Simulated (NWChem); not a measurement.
Species: C2H2ClF; SMILES C=C(F)Cl

```xyz
6

C     -1.1824     1.1530     0.0000
C     -0.0579     0.4482     0.0000
F      1.1380     1.0040     0.0000
Cl     0.0280    -1.2671     0.0000
H     -2.1495     0.6546     0.0000
H     -1.1270     2.2422     0.0000
```
Atoms are numbered in this order, from 1.

Program: NWChem. Pople sets run with spherical d functions. Structure relaxed at the PBE0/def2-SVP level. B3LYP is NWChem's, with the RPA form of VWN correlation. Vertical excitations in the gas phase; the lowest state need not have the same character in each row.

```json
[
 {"level": "PBE/6-31+G*, full TDDFT", "lowest excitation, singlet (eV)": "6.03", "oscillator strength of that lowest state": "0.003", "lowest state with f > 0.02, singlet (eV)": "6.56", "orbital gap (eV)": "5.25"},
 {"level": "B3LYP/6-31+G*, full TDDFT", "lowest excitation, singlet (eV)": "6.35", "oscillator strength of that lowest state": "0.003", "lowest state with f > 0.02, singlet (eV)": "6.80", "orbital gap (eV)": "6.95"},
 {"level": "LRC-wPBEh/6-31+G*, full TDDFT", "lowest excitation, singlet (eV)": "?", "oscillator strength of that lowest state": "0.003", "lowest state with f > 0.02, singlet (eV)": "?", "orbital gap (eV)": "?"},
 {"level": "BHandHLYP/6-31+G*, full TDDFT", "lowest excitation, singlet (eV)": "6.85", "oscillator strength of that lowest state": "0.003", "lowest state with f > 0.02, singlet (eV)": "7.14", "orbital gap (eV)": "9.47"}
]
```

Question: What belongs in the gaps?

Answer: 
- LRC-wPBEh/6-31+G*, full TDDFT, lowest excitation, singlet (eV): 6.76
- LRC-wPBEh/6-31+G*, full TDDFT, lowest state with f > 0.02, singlet (eV): 7.03
- LRC-wPBEh/6-31+G*, full TDDFT, orbital gap (eV): 10.94
